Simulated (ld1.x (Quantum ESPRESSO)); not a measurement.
# Yb: a PAW potential and its near relatives, part 2 of 2

One potential is built and tested. Then a few of its settings are changed, to learn what that costs or gains.

ld1.x (Quantum ESPRESSO) 7.5; first potential PBE, scalar-relativistic. Step numbers count through all parts.

## 7. Now with functional PBEsol; core correction Bessel-smoothed model core inside 1.30 bohr (was none)

File Yb.in:

```
 &input
   title='Yb', zed=70., rel=1, dft='PBESOL', iswitch=3,
   config='[Xe] 4f14 5d0 6s2 6p0',
   nld=3, rlderiv=3.10, eminld=-6.0, emaxld=5.0, deld=0.02
 /
 &inputp
   pseudotype=3, lpaw=.true., tm=.true., lloc=-1, rcloc=2.80,
   nlcc=.true., new_core_ps=.true., rcore=1.30,
   which_augfun='GAUSS', rmatch_augfun=1.65,
   file_pseudopw='Yb.UPF', file_wfcaegen='ae.wfc', file_wfcncgen='nc.wfc', file_beta='beta', file_chi='chi', file_wfcusgen='us.wfc'
 /
6
5S  1  0   2.00   0.00  1.65  2.20  0.0
6S  2  0   2.00   0.00  1.65  2.20  0.0
5P  2  1   6.00   0.00  1.95  2.05  0.0
6P  3  1   0.00   0.00  1.95  2.05  0.0
5D  3  2   0.00   0.00  2.60  2.85  0.0
5D  3  2   0.00   0.80  2.60  2.85  0.0
 &test
   configts(1)='5s2 5p6 5d0 6s2 6p0'
 /
```

Command:

```bash
ld1.x < Yb.in > Yb.out
```

The output, Yb.out (without the banner and most projector matrices):

```text
     Program LD1 v.7.5
     --------------------------- All-electron run ----------------------------

     Yb
     scalar relativistic calculation

     atomic number is 70.00
     dft =PBESOL   lsd =0 sic =0 latt =0  beta=0.20 tr2=1.0E-14
     Exchange-correlation= PBESOL
                           (   1   4  10   8   0   0   0)
     mesh =1269 r(mesh) =  99.63413 a.u. xmin = -7.00 dx = 0.01250
     1 Ry =  13.60569312 eV, c = 137.03599908

     n l     nl                  e(Ry)          e(Ha)          e(eV)
     1 0     1S 1( 2.00)     -4499.7418     -2249.8709    -61222.1055
     2 0     2S 1( 2.00)      -762.3879      -381.1940    -10372.8161
     2 1     2P 1( 6.00)      -671.9551      -335.9775     -9142.4144
     3 0     3S 1( 2.00)      -171.8240       -85.9120     -2337.7846
     3 1     3P 1( 6.00)      -144.5695       -72.2848     -1966.9685
     4 0     4S 1( 2.00)       -33.7819       -16.8909      -459.6255
     4 1     4P 1( 6.00)       -24.8361       -12.4180      -337.9119
     3 2     3D 1(10.00)      -111.3884       -55.6942     -1515.5160
     5 0     5S 1( 2.00)        -4.0404        -2.0202       -54.9721
     5 1     5P 1( 6.00)        -2.0182        -1.0091       -27.4595
     4 2     4D 1(10.00)       -13.0682        -6.5341      -177.8024
     4 3     4F 1(14.00)        -0.2249        -0.1124        -3.0596
     5 2     5D 1( 0.00)        -0.0499        -0.0249        -0.6784
     6 0     6S 1( 2.00)        -0.2893        -0.1447        -3.9362
     6 1     6P 1( 0.00)        -0.0797        -0.0398        -1.0841

     final scf error:  7.9E-15 reached in  34 iterations

     Etot =  -28110.876065 Ry,  -14055.438033 Ha, -382467.953165 eV

     Ekin =   30636.252158 Ry,   15318.126079 Ha,  416827.445298 eV
     Encl =  -69211.796673 Ry,  -34605.898336 Ha, -941674.466019 eV
     Eh   =   11041.470558 Ry,    5520.735279 Ha,  150226.860045 eV
     Exc  =    -576.802109 Ry,    -288.401054 Ha,   -7847.792487 eV

     normalization and overlap integrals

     s(1S/1S) =  1.000000  <r> =   0.0197  <r2> =    0.0005  r(max) =   0.0123
     s(2S/2S) =  1.000000  <r> =   0.0833  <r2> =    0.0082  r(max) =   0.0708
     s(2P/2P) =  1.000000  <r> =   0.0742  <r2> =    0.0067  r(max) =   0.0572
     s(3S/3S) =  1.000000  <r> =   0.2168  <r2> =    0.0537  r(max) =   0.1997
     s(3P/3P) =  1.000000  <r> =   0.2163  <r2> =    0.0542  r(max) =   0.1972
     s(4S/4S) =  1.000000  <r> =   0.4880  <r2> =    0.2689  r(max) =   0.4557
     s(4P/4P) =  1.000000  <r> =   0.5184  <r2> =    0.3059  r(max) =   0.4790
     s(3D/3D) =  1.000000  <r> =   0.1961  <r2> =    0.0451  r(max) =   0.1595
     s(5S/5S) =  1.000000  <r> =   1.2080  <r2> =    1.6462  r(max) =   1.0661
     s(5P/5P) =  1.000000  <r> =   1.4507  <r2> =    2.4070  r(max) =   1.2386
     s(4D/4D) =  1.000000  <r> =   0.5602  <r2> =    0.3646  r(max) =   0.4912
     s(4F/4F) =  1.000001  <r> =   0.7912  <r2> =    0.8859  r(max) =   0.4851
     s(5D/5D) =  1.000000  <r> =   3.8321  <r2> =   19.6663  r(max) =   2.1202
     s(6S/6S) =  1.000000  <r> =   3.9084  <r2> =   17.4593  r(max) =   3.2838
     s(6P/6P) =  1.000000  <r> =   5.7870  <r2> =   39.0182  r(max) =   4.6600

     ------------------------ End of All-electron run ------------------------

     --------------------- Generating PAW atomic setup --------------------

      Generating local potential from pseudized AE potential:
      Matching radius rcloc =   2.8000

      Local pseudo, rcloc= 2.791 Estimated cut-off energy=     3.13 Ry

      Computing core charge for nlcc:

       r > 1.30 : true rho core
      Core charge pseudized with two Bessel functions
      Integrated core pseudo-charge :  11.46
      Wfc-us  5S rcutus= 2.174  Estimated cut-off energy=    11.95 Ry
      Wfc-us  6S rcutus= 2.174  Estimated cut-off energy=    24.34 Ry
      Wfc-us  5P rcutus= 2.068  Estimated cut-off energy=    19.52 Ry
      Wfc-us  6P rcutus= 2.068  Estimated cut-off energy=    34.23 Ry
      Wfc-us  5D rcutus= 2.862  Estimated cut-off energy=    13.69 Ry
      Wfc-us  5D rcutus= 2.862  Estimated cut-off energy=    20.43 Ry

     Required augmentation: GAUSS   radius:    1.650000
     Message from routine us2paw:
     GAUSS augmentation functions are ususally harder than BESSEL; use BESSEL instead unless you have discontinuity in local potential

     Estimated PAW energy = -631.983029 Ryd

     The PAW screened D coefficients
    -1.38412     0.41092     0.00000     0.00000     0.00000     0.00000
     0.41092    -0.01719     0.00000     0.00000     0.00000     0.00000
     0.00000     0.00000    -1.68407    -0.30989     0.00000     0.00000
     0.00000     0.00000    -0.30989    -0.10875     0.00000     0.00000
     0.00000     0.00000     0.00000     0.00000    -0.15439    -0.13467
     0.00000     0.00000     0.00000     0.00000    -0.13467    -0.13396

     The PAW descreened D coefficients (US)
    -1.72145    -0.96378     0.00000     0.00000     0.00000     0.00000
    -0.96378    -1.06083     0.00000     0.00000     0.00000     0.00000
     0.00000     0.00000    -1.41985    -0.46935     0.00000     0.00000
     0.00000     0.00000    -0.46935    -0.19733     0.00000     0.00000
     0.00000     0.00000     0.00000     0.00000     0.29586     0.29553
     0.00000     0.00000     0.00000     0.00000     0.29553     0.27946

     ------------------- End of pseudopotential generation -------------------

     [... the all-electron block is printed once more ...]


     Computing logarithmic derivative in   3.10426
     Computing logarithmic derivative in   3.10426
     Computing the partial wave expansion
     R is outside the sphere for l=    0 j= 0.00
     R is outside the sphere for l=    0 j= 0.00
     R is outside the sphere for l=    1 j= 0.00
     R is outside the sphere for l=    1 j= 0.00
     R is outside the sphere for l=    2 j= 0.00
     R is outside the sphere for l=    2 j= 0.00

     ---------------------- Testing the pseudopotential ----------------------

     Yb
     scalar relativistic calculation

     atomic number is 70.00   valence charge is 10.00
     dft = SLA  PW   PSX  PSC   lsd =0 sic =0 latt =0  beta=0.20 tr2=1.0E-14
     mesh =1269 r(mesh) =  99.63413 xmin = -7.00 dx = 0.01250

     n l     nl             e AE (Ry)        e PS (Ry)    De AE-PS (Ry)
     1 0     5S   1( 2.00)       -4.04038       -4.04032       -0.00005
     2 1     5P   1( 6.00)       -2.01824       -2.01819       -0.00004
     3 2     5D   1( 0.00)       -0.04986       -0.04985       -0.00001
     2 0     6S   1( 2.00)       -0.28930       -0.28929       -0.00001
     3 1     6P   1( 0.00)       -0.07968       -0.07968       -0.00000

     eps = 4.7E-15  iter = 12

     Etot =  -28110.876065 Ry,  -14055.438033 Ha, -382467.953165 eV
     Etotps =  -631.983028 Ry,    -315.991514 Ha,   -8598.567133 eV

     Ekin =     158.432499 Ry,      79.216249 Ha,    2155.583961 eV
     Encl =    -265.489370 Ry,    -132.744685 Ha,   -3612.166890 eV
     Ehrt =      51.876101 Ry,      25.938051 Ha,     705.810313 eV
     Ecxc =    -576.802258 Ry,    -288.401129 Ha,   -7847.794517 eV
     (Ecc =     -19.944916 Ry,      -9.972458 Ha,    -271.364410 eV)

     ---------------------- End of pseudopotential test ----------------------
```

It took 3.1 s on 1 thread, shared host. (Generation and the later configuration tests together.)

The new file went through the configuration test as well (its log is not shown).

File Yb.test.in:

```
 &input
   title='Yb', zed=70., rel=1, dft='PBESOL', iswitch=2,
   config='[Xe] 4f14 5d0 6s2 6p0'
 /
 &test
   file_pseudo='Yb.UPF', nconf=8,
   configts(1)='5s2 5p6 5d0 6s2 6p0',
   configts(2)='5s2 5p6 5d0 6s1 6p0',
   configts(3)='5s2 5p6 5d0 6s0 6p0',
   configts(4)='5s2 5p6 5d0 6s1.5 6p0',
   configts(5)='5s2 5p6 5d1 6s1 6p0',
   configts(6)='5s2 5p5 5d0 6s2 6p0',
   configts(7)='5s2 5p6 5d1 6s0 6p0',
   configts(8)='5s1 5p6 5d0 6s2 6p0'
 /
```

6 tests gave no usable energy difference (5s2 5p6 5d0 6s0 6p0; 5s2 5p6 5d0 6s1.5 6p0; 5s2 5p6 5d1 6s1 6p0; 5s2 5p5 5d0 6s2 6p0; others); the test run stopped with "negative rho".

The tests as a table, with energies relative to 5s2 5p6 5d0 6s2 6p0. A star marks tests that logged a warning.

| valence configuration | charge | ΔE all-electron (eV) | error AE − PS (meV) |
| --- | --- | --- | --- |
| 5s2 5p6 5d0 6s1 6p0 * | +1 | 6.544 | -26 |

Against the first potential, the loose cutoff stays at 21 Ry, the largest error in the tests that it solved is -26 meV (5s2 5p6 5d0 6s1 6p0) and there is no bound ghost.

## 8. All runs side by side

What follows sums up all 2 parts.

Cutoffs, loose and tight: the cutoffs (Ry, on a coarse ladder) from which the occupation-weighted sum of valence levels, in a spherical-Bessel basis at the reference potential, stays within 10 and 1 mRy of its value at 400 Ry; empty and scattering waves don't count. The number of plane waves in a given cell goes as the cutoff to the power 3/2; it is given for the loose cutoff, relative to the first potential. Test errors are all-electron less pseudo; runs with another core, reference, functional or relativity have tests of their own. The phase difference is the largest within 1 Ry of zero, over the channels with partial waves.

| change | outcome | cutoff, loose | cutoff, tight | plane waves, relative | bound ghosts | largest test error (meV) | phase difference near zero (rad) | lowest overlap eigenvalue (Bessel basis) |
| --- | --- | --- | --- | --- | --- | --- | --- | --- |
| first potential | generated | 21 Ry | 35 Ry | 1.00 | none | -5.6 (6 tests unsolved) | 0.019 | 0.110 |
| local potential all-electron potential smoothed inside 1.65 bohr (lloc = -1); core correction Bessel-smoothed model core inside 1.30 bohr (was none) | generated | 21 Ry | 35 Ry | 1.00 | d | -944 | 0.001 | 0.018 |
| functional PBEsol; core correction Bessel-smoothed model core inside 1.30 bohr (was none) | generated | 21 Ry | 35 Ry | 1.00 | none | -26 (6 tests unsolved) | 0.001 | 0.112 |

**Reading.** 1 of the 3 potentials written has a bound ghost.

The first potential by itself. By total energies transferability is good where solved: the largest error is 5.6 meV on 6.5 eV, for 5s2 5p6 5d0 6s1 6p0. The test run broke off, so later configurations gave nothing; the verdict rests on few tests. It counts as soft on the atom at that tolerance, with 21 Ry needed at the looser tolerance.
